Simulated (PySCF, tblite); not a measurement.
# C₆H₅BCl₂: Lewis adducts, NMR shifts

Aim: compute the Lewis adducts, NMR shifts of C₆H₅BCl₂ (`ClB(Cl)c1ccccc1`).

Computed with tblite 0.8.0 and PySCF 2.14.0 and routines of our own; the level stands in each step. Atoms count from 0.

## 1. The system as given

14 atoms, charge 0, multiplicity 1; geometry from: start built from the parent or by distance geometry.

## 2. Geometry optimisation with GFN2-xTB

What the job is given:

```
{"job": {"kind": "relax", "xc": "GFN2-xTB", "basis": "xTB"}, "charge": 0, "multiplicity": 1}
Cl     2.866300    -2.374300     0.114700
B      2.288300    -0.628400    -0.244500
Cl     3.603000     0.577400    -0.736600
C      0.779000    -0.201900    -0.095900
C      0.375400     1.101400    -0.327600
C     -0.975100     1.472500    -0.217600
C     -1.915200     0.536600     0.173500
C     -1.515000    -0.775100     0.453700
C     -0.176200    -1.165700     0.319000
H      1.085300     1.854300    -0.640000
H     -1.273700     2.489100    -0.420200
H     -2.962700     0.811900     0.284400
H     -2.276000    -1.512200     0.770100
H      0.095500    -2.186600     0.522500
```

Launch:

```
> OMP_NUM_THREADS=1 python redox_run.py task.json out
```

This one command runs all jobs of the session in turn.

What it wrote:

```text
step      E/eV     max force
  0    -701.06278    2.077
  1    -701.23387    1.676
  2    -701.38010    0.955
  3    -701.41890    0.788
  4    -701.43490    0.545
  5    -701.44232    0.224
  6    -701.44539    0.130
  7    -701.44740    0.099
  8    -701.44874    0.095
  9    -701.44982    0.109
 10    -701.45074    0.069
 11    -701.45128    0.054
 12    -701.45150    0.038
 13    -701.45160    0.039
 14    -701.45169    0.030
 15    -701.45175    0.016
 16    -701.45178    0.010
 17    -701.45178    0.010
```

Relaxation path:

| step | energy from step 0 (eV) | largest force (eV/Å) |
| --- | --- | --- |
| 0 | 0.0000 | 2.0769 |
| 1 | -0.1711 | 1.6756 |
| 2 | -0.3173 | 0.9545 |
| 3 | -0.3561 | 0.7881 |
| 4 | -0.3721 | 0.5450 |
| 5 | -0.3795 | 0.2236 |
| 6 | -0.3826 | 0.1301 |
| 7 | -0.3846 | 0.0988 |
| 8 | -0.3860 | 0.0947 |
| 9 | -0.3870 | 0.1088 |
| 10 | -0.3880 | 0.0687 |
| 11 | -0.3885 | 0.0540 |
| 12 | -0.3887 | 0.0383 |
| 13 | -0.3888 | 0.0389 |
| 14 | -0.3889 | 0.0298 |
| 15 | -0.3890 | 0.0156 |
| 16 | -0.3890 | 0.0100 |
| 17 | -0.3890 | 0.0101 |

Distances of close pairs at the start and the end, largest changes first:

| bond | before (Å) | after (Å) | change (Å) |
| --- | --- | --- | --- |
| Cl0–B1 | 1.874 | 1.723 | -0.150 |
| B1–Cl2 | 1.851 | 1.723 | -0.127 |
| C7–H12 | 1.106 | 1.080 | -0.026 |
| C4–C5 | 1.405 | 1.381 | -0.024 |
| C7–C8 | 1.401 | 1.381 | -0.020 |
| B1–C3 | 1.575 | 1.556 | -0.019 |
| C3–C4 | 1.384 | 1.402 | +0.018 |
| C3–C8 | 1.419 | 1.402 | -0.017 |

The end geometry stands in the next job.

## 3. Vibrational analysis with GFN2-xTB

What the job is given:

```
{"job": {"kind": "ir", "xc": "GFN2-xTB", "basis": "xTB"}, "charge": 0, "multiplicity": 1}
Cl     2.799020    -2.246883     0.087963
B      2.286632    -0.631762    -0.226797
Cl     3.486623     0.508143    -0.706486
C      0.793248    -0.218410    -0.081624
C      0.372409     1.093438    -0.339154
C     -0.953299     1.458622    -0.211881
C     -1.897191     0.523340     0.181385
C     -1.506226    -0.779600     0.445489
C     -0.181239    -1.145108     0.313199
H      1.104773     1.826921    -0.642146
H     -1.253378     2.475136    -0.418452
H     -2.933770     0.809087     0.281807
H     -2.236969    -1.511306     0.756141
H      0.118011    -2.162564     0.516224
```

What it wrote:

```text
mode    cm-1     km/mol
  1      34.7      0.00
  2     108.4      0.03
  3     125.3      1.14
  4     212.8      2.65
  5     314.0      0.97
  6     346.1      3.91
  7     358.5      0.01
  8     361.4      1.30
  9     505.4     22.00
 10     587.2      1.13
 11     605.4     12.58
 12     665.8      8.60
 13     744.9      9.57
 14     767.7    102.31
 15     874.8     71.09
 16     877.9      0.07
 17     913.8      0.41
 18     931.9      0.00
 19     935.3      0.20
 20     990.6      7.24
 21    1085.7      0.31
 22    1123.3      0.01
 23    1181.1      0.97
 24    1182.4    236.74
 25    1208.2      1.55
 26    1281.3      7.21
 27    1316.4      0.08
 28    1419.0      9.66
 29    1456.6     15.55
 30    1566.9      1.28
 31    1592.2     29.13
 32    3078.8      0.99
 33    3082.3      1.86
 34    3087.8     41.79
 35    3093.3     65.14
 36    3097.7     23.55
ZPE 245.923  H(298)-E 270.503  G(298)-E 157.969 kJ/mol  S 377.44 J/(mol K)
```

The strongest bands and the atoms that carry them (share of the mass-weighted mode):

| cm⁻¹ | km/mol | atoms |
| --- | --- | --- |
| 505 | 22.0 | B1 41 %, C3 24 % |
| 768 | 102.3 | B1 87 % |
| 875 | 71.1 | B1 49 %, C7 15 %, C5 15 % |
| 1182 | 236.7 | C3 44 %, B1 16 %, H13 15 %, H9 13 % |
| 1592 | 29.1 | C7 22 %, C5 22 %, C8 21 %, C4 20 % |
| 3088 | 41.8 | H9 32 %, H13 31 %, H11 29 % |
| 3093 | 65.1 | H13 27 %, H9 25 %, H10 23 %, H12 17 % |
| 3098 | 23.6 | H11 27 %, H12 25 %, H10 20 %, H13 12 % |

## 4. Geometry optimisation at PBE0-D3(BJ)/ma-def2-SVP

The job, as its differences from that of step 3:

```diff
@@ -1,2 +1,2 @@
-{"job": {"kind": "ir", "xc": "GFN2-xTB", "basis": "xTB"}, "charge": 0, "multiplicity": 1}
+{"job": {"xc": "PBE0", "basis": "ma-def2-SVP", "d3": "d3bj", "grid": 1, "kind": "geom"}, "charge": 0, "multiplicity": 1}
 Cl     2.799020    -2.246883     0.087963
```

What it wrote:

```text
step   0  E = -1175.94204846  max force = 0.021090
step   1  E = -1175.94429889  max force = 0.007164
step   2  E = -1175.94444108  max force = 0.000510
step   3  E = -1175.94444048  max force = 0.000157
optimisation converged
```

It took 58 s on 1 thread of Arm Neoverse V2, shared host; peak memory 0.8 GiB.

Step by step:

| step | energy from step 0 (eV) | largest force component (eV/Å) |
| --- | --- | --- |
| 0 | 0.0000 | 1.0845 |
| 1 | -0.0612 | 0.3684 |
| 2 | -0.0651 | 0.0262 |
| 3 | -0.0651 | 0.0081 |

Close pairs (by a distance rule), those that changed most:

| bond | before (Å) | after (Å) | change (Å) |
| --- | --- | --- | --- |
| Cl0–B1 | 1.723 | 1.760 | +0.037 |
| B1–Cl2 | 1.723 | 1.760 | +0.037 |
| C6–H11 | 1.080 | 1.093 | +0.013 |
| C8–H13 | 1.080 | 1.093 | +0.013 |
| C7–H12 | 1.080 | 1.092 | +0.013 |
| C4–H9 | 1.080 | 1.093 | +0.013 |
| C5–H10 | 1.080 | 1.092 | +0.013 |
| B1–C3 | 1.556 | 1.545 | -0.011 |

The end geometry stands in the next job.

| at the end point | value |
| --- | --- |
| point group (found at 0.08 Å tolerance) | C2v |
| rotational constants (GHz, main isotopes) | 2.053, 0.768, 0.559 |
| dipole moment (D) | 2.68 |

## 5. Single point (C6H5BCl2): wB97X-D3(BJ)/ma-def2-SVP

Geometry: PBE0-D3(BJ)/ma-def2-SVP.

What the job is given:

```
{"job": {"kind": "sp", "xc": "wB97X", "basis": "ma-def2-SVP", "d3": "d3bj", "grid": 2}, "charge": 0, "multiplicity": 1}
Cl     2.816482    -2.276574     0.139002
B      2.281232    -0.637031    -0.213533
Cl     3.513999     0.508743    -0.727455
C      0.799067    -0.222464    -0.078660
C      0.386788     1.095632    -0.354203
C     -0.947170     1.470458    -0.230820
C     -1.898652     0.531637     0.171038
C     -1.513405    -0.780998     0.448624
C     -0.178457    -1.152075     0.324869
H      1.129082     1.833111    -0.668503
H     -1.248598     2.497924    -0.447304
H     -2.947042     0.824775     0.268907
H     -2.258180    -1.516005     0.762436
H      0.120093    -2.180223     0.542573
```

What it wrote:

```text
coarse grid: 13952 points
cycle   1  E = -1176.5081348466  dE =  1.801e+00  |g| = 4.010e-01  |ddm| = 9.412e+00
cycle   2  E = -1176.5432711344  dE = -3.514e-02  |g| = 2.952e-01  |ddm| = 2.962e+00
cycle   3  E = -1176.5662297625  dE = -2.296e-02  |g| = 4.995e-02  |ddm| = 1.379e+00
cycle   4  E = -1176.5669620777  dE = -7.323e-04  |g| = 2.899e-02  |ddm| = 3.502e-01
cycle   5  E = -1176.5671921879  dE = -2.301e-04  |g| = 3.526e-03  |ddm| = 9.071e-02
cycle   6  E = -1176.5671971370  dE = -4.949e-06  |g| = 1.591e-03  |ddm| = 2.158e-02
final grid: 128808 points
cycle   7  E = -1176.6866867098  dE = -1.759e-05  |g| = 2.643e-03  |ddm| = 8.456e-02
cycle   8  E = -1176.6866878024  dE = -1.093e-06  |g| = 1.695e-03  |ddm| = 1.475e-02
cycle   9  E = -1176.6866884864  dE = -6.839e-07  |g| = 2.927e-04  |ddm| = 3.820e-03
cycle  10  E = -1176.6866885097  dE = -2.332e-08  |g| = 1.035e-04  |ddm| = 1.435e-03
cycle  11  E = -1176.6866885136  dE = -3.893e-09  |g| = 3.734e-05  |ddm| = 8.492e-04
converged SCF energy = -1176.6866885136
```

It took 11 s on 1 thread of Arm Neoverse V2, shared host; peak memory 0.97 GiB.

## 6. Relaxing the molecule with GFN2-xTB

This step treats C₆H₆BCl₂−, `Cl[BH-](Cl)c1ccccc1`.

What the job is given:

```
{"job": {"kind": "relax", "xc": "GFN2-xTB", "basis": "xTB"}, "charge": -1, "multiplicity": 1}
Cl     2.832700    -2.282700     0.133700
B      2.270500    -0.628400    -0.236500
Cl     3.531400     0.501100    -0.724300
C      0.796600    -0.207800    -0.099300
C      0.383600     1.091800    -0.342900
C     -0.958200     1.468700    -0.239600
C     -1.898200     0.537500     0.160000
C     -1.502000    -0.772000     0.453600
C     -0.169400    -1.158900     0.323600
H      1.119700     1.830400    -0.663200
H     -1.255500     2.494000    -0.454200
H     -2.955500     0.818100     0.268800
H     -2.269400    -1.513700     0.779000
H      0.127500    -2.182100     0.533700
H      2.613700    -0.233300     0.890800
```

What it wrote:

```text
step      E/eV     max force
  0    -720.41508    4.110
  1    -721.04820    3.202
  2    -721.78703    2.933
  3    -721.94473    1.417
  4    -722.06057    0.960
  5    -722.13158    0.916
  6    -722.19340    0.704
  7    -722.24184    0.568
  8    -722.27256    0.440
  9    -722.28723    0.370
 10    -722.29623    0.339
 11    -722.30503    0.217
 12    -722.31011    0.253
 13    -722.31529    0.315
 14    -722.32133    0.283
 15    -722.32721    0.253
 16    -722.33236    0.198
 17    -722.33665    0.192
 18    -722.34058    0.224
 19    -722.34400    0.156
 20    -722.34563    0.080
 21    -722.34660    0.074
 22    -722.34810    0.129
 23    -722.35052    0.220
 24    -722.35422    0.273
 25    -722.35824    0.230
 26    -722.36136    0.096
 27    -722.36313    0.084
 28    -722.36450    0.108
 29    -722.36621    0.120
 30    -722.36784    0.083
 31    -722.36918    0.084
 32    -722.37030    0.081
 33    -722.37129    0.082
 34    -722.37207    0.067
 35    -722.37253    0.055
 36    -722.37275    0.041
 37    -722.37287    0.029
 38    -722.37297    0.024
 39    -722.37302    0.014
 40    -722.37304    0.008
```

Hardware: 1 thread of Arm Neoverse V2, shared host.

Along the way: (not every step is listed)

| step | energy from step 0 (eV) | largest force (eV/Å) |
| --- | --- | --- |
| 0 | 0.0000 | 4.1096 |
| 1 | -0.6331 | 3.2017 |
| 2 | -1.3719 | 2.9329 |
| 3 | -1.5297 | 1.4168 |
| 4 | -1.6455 | 0.9603 |
| 5 | -1.7165 | 0.9156 |
| 6 | -1.7783 | 0.7040 |
| 7 | -1.8268 | 0.5685 |
| 8 | -1.8575 | 0.4399 |
| 10 | -1.8812 | 0.3385 |
| 12 | -1.8950 | 0.2534 |
| 14 | -1.9062 | 0.2833 |
| 16 | -1.9173 | 0.1982 |
| 18 | -1.9255 | 0.2241 |
| 20 | -1.9306 | 0.0803 |
| 22 | -1.9330 | 0.1295 |
| 24 | -1.9391 | 0.2731 |
| 26 | -1.9463 | 0.0962 |
| 28 | -1.9494 | 0.1075 |
| 30 | -1.9528 | 0.0828 |
| 32 | -1.9552 | 0.0809 |
| 34 | -1.9570 | 0.0668 |
| 35 | -1.9574 | 0.0550 |
| 36 | -1.9577 | 0.0407 |
| 37 | -1.9578 | 0.0288 |
| 38 | -1.9579 | 0.0241 |
| 39 | -1.9579 | 0.0141 |
| 40 | -1.9580 | 0.0085 |

Close pairs (by a distance rule), those that changed most:

| bond | before (Å) | after (Å) | change (Å) |
| --- | --- | --- | --- |
| B1–Cl2 | 1.762 | 1.870 | +0.109 |
| Cl0–B1 | 1.786 | 1.870 | +0.084 |
| B1–C3 | 1.539 | 1.611 | +0.073 |
| B1–H14 | 1.243 | 1.198 | -0.045 |
| C7–H12 | 1.116 | 1.084 | -0.032 |
| C3–C8 | 1.420 | 1.394 | -0.026 |
| C6–H11 | 1.099 | 1.084 | -0.015 |
| C6–C7 | 1.399 | 1.384 | -0.015 |

The final coordinates are the input of the step that follows.

## 7. Harmonic vibrations with GFN2-xTB

What the job is given:

```
{"job": {"kind": "ir", "xc": "GFN2-xTB", "basis": "xTB"}, "charge": -1, "multiplicity": 1}
Cl     2.648847    -2.346290    -0.216515
B      2.385489    -0.529393     0.136501
Cl     3.324565     0.449382    -1.151131
C      0.816552    -0.167329     0.072228
C      0.380538     1.114008    -0.261054
C     -0.961141     1.450293    -0.261466
C     -1.914971     0.505926     0.077243
C     -1.508169    -0.774003     0.412406
C     -0.163484    -1.098660     0.410704
H      1.115846     1.859079    -0.533839
H     -1.267533     2.455752    -0.526953
H     -2.967510     0.764654     0.076658
H     -2.246070    -1.522943     0.676851
H      0.142168    -2.103226     0.670592
H      2.882407    -0.294616     1.201201
```

What it wrote:

```text
mode    cm-1     km/mol
  1      -4.6      0.02
  2     110.0      1.40
  3     128.5      0.09
  4     196.3      5.10
  5     270.6      1.63
  6     273.4      0.14
  7     358.7      0.01
  8     403.6      0.15
  9     543.3      5.88
 10     558.2     18.27
 11     587.3     11.11
 12     594.5      3.31
 13     669.0      4.54
 14     733.9      5.77
 15     773.2      8.16
 16     877.6      0.01
 17     892.0      2.62
 18     926.0      0.17
 19     930.5      0.08
 20     975.2      4.53
 21    1015.6    176.65
 22    1025.3    142.75
 23    1089.2      1.07
 24    1122.4      2.20
 25    1167.4     16.90
 26    1184.8      0.06
 27    1212.0     14.72
 28    1293.2      1.85
 29    1314.1      3.15
 30    1427.5      0.46
 31    1473.7      0.18
 32    1578.5      1.78
 33    1598.7      8.31
 34    2373.0    162.06
 35    3014.7      1.39
 36    3022.0    126.12
 37    3036.9    231.06
 38    3065.7     81.49
 39    3067.7     10.35
ZPE 268.494  H(298)-E 294.035  G(298)-E 175.897 kJ/mol  S 396.24 J/(mol K)
```

The strongest bands and the atoms that carry them (share of the mass-weighted mode):

| cm⁻¹ | km/mol | atoms |
| --- | --- | --- |
| 558 | 18.3 | B1 70 % |
| 1016 | 176.7 | H14 91 % |
| 1025 | 142.8 | H14 73 %, B1 15 % |
| 1167 | 16.9 | C3 46 % |
| 2373 | 162.1 | H14 93 % |
| 3022 | 126.1 | H10 46 %, H12 45 % |
| 3037 | 231.1 | H11 48 %, H10 20 %, H12 20 % |
| 3066 | 81.5 | H9 64 %, H13 26 % |

## 8. Geometry optimisation at PBE0-D3(BJ)/ma-def2-SVP

This step treats C6H6BCl2−, `Cl[BH-](Cl)c1ccccc1`.

The job, as its differences from that of step 7:

```diff
@@ -1,2 +1,2 @@
-{"job": {"kind": "ir", "xc": "GFN2-xTB", "basis": "xTB"}, "charge": -1, "multiplicity": 1}
+{"job": {"xc": "PBE0", "basis": "ma-def2-SVP", "d3": "d3bj", "grid": 1, "kind": "geom"}, "charge": -1, "multiplicity": 1}
 Cl     2.648847    -2.346290    -0.216515
```

What it wrote:

```text
step   0  E = -1176.61219550  max force = 0.013039
step   1  E = -1176.61482879  max force = 0.003078
step   2  E = -1176.61489088  max force = 0.000325
step   3  E = -1176.61489260  max force = 0.000100
optimisation converged
```

It took 61 s on 1 thread of Arm Neoverse V2, shared host; peak memory 0.9 GiB.

The steps of the relaxation:

| step | energy from step 0 (eV) | largest force component (eV/Å) |
| --- | --- | --- |
| 0 | 0.0000 | 0.6705 |
| 1 | -0.0717 | 0.1583 |
| 2 | -0.0733 | 0.0167 |
| 3 | -0.0734 | 0.0051 |

Distances of close pairs at the start and the end, largest changes first:

| bond | before (Å) | after (Å) | change (Å) |
| --- | --- | --- | --- |
| B1–Cl2 | 1.870 | 1.910 | +0.039 |
| Cl0–B1 | 1.870 | 1.909 | +0.039 |
| B1–H14 | 1.198 | 1.222 | +0.024 |
| C7–C8 | 1.383 | 1.396 | +0.013 |
| C4–C5 | 1.383 | 1.396 | +0.013 |
| C8–H13 | 1.082 | 1.094 | +0.012 |
| C4–H9 | 1.082 | 1.094 | +0.012 |
| C3–C4 | 1.394 | 1.406 | +0.012 |

The end geometry stands in the next job.

| at the end point | value |
| --- | --- |
| rotational constants (GHz, main isotopes) | 1.905, 0.764, 0.557 |

## 9. Single point (C₆H₆BCl₂−): wB97X-D3(BJ)/ma-def2-SVP

Geometry: PBE0-D3(BJ)/ma-def2-SVP.

What the job is given:

```
{"job": {"kind": "sp", "xc": "wB97X", "basis": "ma-def2-SVP", "d3": "d3bj", "grid": 2}, "charge": -1, "multiplicity": 1}
Cl     2.707126    -2.382516    -0.167846
B      2.398408    -0.524699     0.142908
Cl     3.401742     0.476612    -1.136853
C      0.828907    -0.172459     0.053932
C      0.381682     1.114687    -0.291544
C     -0.971495     1.457045    -0.280820
C     -1.933825     0.511111     0.077205
C     -1.518418    -0.777116     0.418208
C     -0.161695    -1.106161     0.403644
H      1.124673     1.860629    -0.588300
H     -1.278513     2.470318    -0.560135
H     -2.996396     0.773153     0.083513
H     -2.259107    -1.535781     0.691824
H      0.150152    -2.123201     0.658224
H      2.868337    -0.266365     1.240889
```

What it wrote:

```text
coarse grid: 14576 points
cycle   1  E = -1177.1841021493  dE =  1.397e+00  |g| = 3.942e-01  |ddm| = 8.669e+00
cycle   2  E = -1177.2338165570  dE = -4.971e-02  |g| = 2.220e-01  |ddm| = 3.308e+00
cycle   3  E = -1177.2456148232  dE = -1.180e-02  |g| = 4.386e-02  |ddm| = 9.376e-01
cycle   4  E = -1177.2462413966  dE = -6.266e-04  |g| = 2.656e-02  |ddm| = 3.203e-01
cycle   5  E = -1177.2464367743  dE = -1.954e-04  |g| = 5.031e-03  |ddm| = 1.056e-01
cycle   6  E = -1177.2464481082  dE = -1.133e-05  |g| = 2.044e-03  |ddm| = 4.707e-02
cycle   7  E = -1177.2464499539  dE = -1.846e-06  |g| = 4.944e-04  |ddm| = 1.641e-02
final grid: 134184 points
cycle   8  E = -1177.3672985789  dE = -2.136e-05  |g| = 2.611e-03  |ddm| = 1.269e-01
cycle   9  E = -1177.3672999358  dE = -1.357e-06  |g| = 1.382e-03  |ddm| = 1.954e-02
cycle  10  E = -1177.3673003905  dE = -4.547e-07  |g| = 1.698e-04  |ddm| = 5.608e-03
cycle  11  E = -1177.3673003987  dE = -8.230e-09  |g| = 8.658e-05  |ddm| = 2.442e-03
converged SCF energy = -1177.3673003987
```

Wall time 11 s (1 thread of Arm Neoverse V2, shared host); peak memory 0.98 GiB.

## 10. Single point (C₆H₆BCl₂−): wB97X-D3(BJ)/ma-def2-SVP in dichloromethane

Geometry: PBE0-D3(BJ)/ma-def2-SVP.

The job, as its differences from that of step 9:

```diff
@@ -1,2 +1,2 @@
-{"job": {"kind": "sp", "xc": "wB97X", "basis": "ma-def2-SVP", "d3": "d3bj", "grid": 2}, "charge": -1, "multiplicity": 1}
+{"job": {"kind": "sp", "xc": "wB97X", "basis": "ma-def2-SVP", "d3": "d3bj", "grid": 2, "solvent": "dichloromethane"}, "charge": -1, "multiplicity": 1}
 Cl     2.707126    -2.382516    -0.167846
```

What it wrote:

```text
final grid: 134184 points
cycle   1  E = -1177.4387630374  dE = -2.097e-03  |g| = 3.004e-02  |ddm| = 2.464e+00
cycle   2  E = -1177.4389858279  dE = -2.228e-04  |g| = 2.235e-02  |ddm| = 6.273e-01
cycle   3  E = -1177.4391392175  dE = -1.534e-04  |g| = 5.372e-03  |ddm| = 6.788e-02
cycle   4  E = -1177.4391550466  dE = -1.583e-05  |g| = 1.620e-03  |ddm| = 7.112e-02
cycle   5  E = -1177.4391567342  dE = -1.688e-06  |g| = 3.494e-04  |ddm| = 2.240e-02
cycle   6  E = -1177.4391568084  dE = -7.415e-08  |g| = 1.104e-04  |ddm| = 6.875e-03
cycle   7  E = -1177.4391568156  dE = -7.255e-09  |g| = 2.923e-05  |ddm| = 2.412e-03
converged SCF energy = -1177.4391568156
```

It took 12 s on 1 thread of Arm Neoverse V2, shared host; peak memory 1.2 GiB.

## 11. Single point (C₆H₅BCl₂): wB97X-D3(BJ)/ma-def2-SVP in dichloromethane

Geometry: PBE0-D3(BJ)/ma-def2-SVP.

What the job is given:

```
{"job": {"kind": "sp", "xc": "wB97X", "basis": "ma-def2-SVP", "d3": "d3bj", "grid": 2, "solvent": "dichloromethane"}, "charge": 0, "multiplicity": 1}
Cl     2.816482    -2.276574     0.139002
B      2.281232    -0.637031    -0.213533
Cl     3.513999     0.508743    -0.727455
C      0.799067    -0.222464    -0.078660
C      0.386788     1.095632    -0.354203
C     -0.947170     1.470458    -0.230820
C     -1.898652     0.531637     0.171038
C     -1.513405    -0.780998     0.448624
C     -0.178457    -1.152075     0.324869
H      1.129082     1.833111    -0.668503
H     -1.248598     2.497924    -0.447304
H     -2.947042     0.824775     0.268907
H     -2.258180    -1.516005     0.762436
H      0.120093    -2.180223     0.542573
```

What it wrote:

```text
final grid: 128808 points
cycle   1  E = -1176.6904325202  dE = -3.205e-04  |g| = 9.486e-03  |ddm| = 6.950e-01
cycle   2  E = -1176.6904696261  dE = -3.711e-05  |g| = 5.373e-03  |ddm| = 1.722e-01
cycle   3  E = -1176.6904791440  dE = -9.518e-06  |g| = 1.535e-03  |ddm| = 3.009e-02
cycle   4  E = -1176.6904812697  dE = -2.126e-06  |g| = 5.175e-04  |ddm| = 2.894e-02
cycle   5  E = -1176.6904814310  dE = -1.613e-07  |g| = 1.929e-04  |ddm| = 2.423e-03
cycle   6  E = -1176.6904814635  dE = -3.253e-08  |g| = 7.460e-05  |ddm| = 1.883e-03
cycle   7  E = -1176.6904814703  dE = -6.820e-09  |g| = 2.901e-05  |ddm| = 9.884e-04
converged SCF energy = -1176.6904814703
```

It took 10 s on 1 thread of Arm Neoverse V2, shared host; peak memory 1.2 GiB.

(Continued in part 2 of 3.)
